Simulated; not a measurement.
# ZrP: the cost of one run

Computed with an electronic-structure code (DFT r2SCAN, scalar-relativistic, plane waves, PAW, unless a step's input says otherwise).

1 further run of the same task is left out (set aside as unsound or not needed).

## 1. The system as given

Symmetry: P6_3/mmc, No. 194, hexagonal system. Conventional cell: a = 3.144 Å, b = 3.144 Å, c = 5.425 Å, α = 90.00°, β = 90.00°, γ = 120.00°. Around Hf (site symmetry -6m2) lie 6 N at 2.27 Å. N (site symmetry -3m) is surrounded by 6 Hf at 2.27 Å.

Coordinates:

```
Hf N
1.0
     3.14430    0.00000    0.00000
    -1.57215    2.72304    0.00000
     0.00000    0.00000    5.42524
Hf N
2 2
Direct
  0.66667 0.33333 0.75000
  0.33333 0.66667 0.25000
  0.00000 0.00000 0.00000
  0.00000 0.00000 0.50000
```

It goes back to an entry of the Materials Project, which need not be the stable form.

It is the result of an earlier relaxation at this level (volume 11.61 Å³/atom; gap on the mesh: none (metal)).

## 2. Hf → Zr, N → P: the starting cell

ZrP starts from the relaxed positions of HfN, with all lengths scaled by 1.096, a guess from tabulated radii.

## 3. Quick check of gap, pressure and forces (ZrP)

input.yaml reads:

```yaml
crystal:
  lattice:
    - [3.4466820585, 0.0, 0.0]
    - [-1.7233410293, 2.9849142214, 0.0]
    - [0.0, 0.0, 5.946979631]
  atoms:
    - { symbol: Zr, position: [0.6666666667, 0.3333333333, 0.75] }
    - { symbol: Zr, position: [0.3333333333, 0.6666666667, 0.25] }
    - { symbol: P, position: [0.0, 0.0, 0.0] }
    - { symbol: P, position: [0.0, 0.0, 0.5] }
basis:
  ecutwfc: 500
kpoints:
  mp_grid: { grid: [6, 6, 4] }
hamiltonian:
  xc: r2scan
scf:
  occupations: { method: gaussian, width: 0.1 }
output:
  forces: true
  stress: true
  eigenvalues: true
```

Run with:

```bash
$ dft run input.yaml --threads 1 --pin off --max-ram 2560MiB --backend cpu --events-out ev --progress --plain --runs-dir out
```

Q: Estimate wall time and peak memory on 1 thread of Arm Neoverse V1, shared host.

About 5.1 s, with a peak of 0.47 GiB.
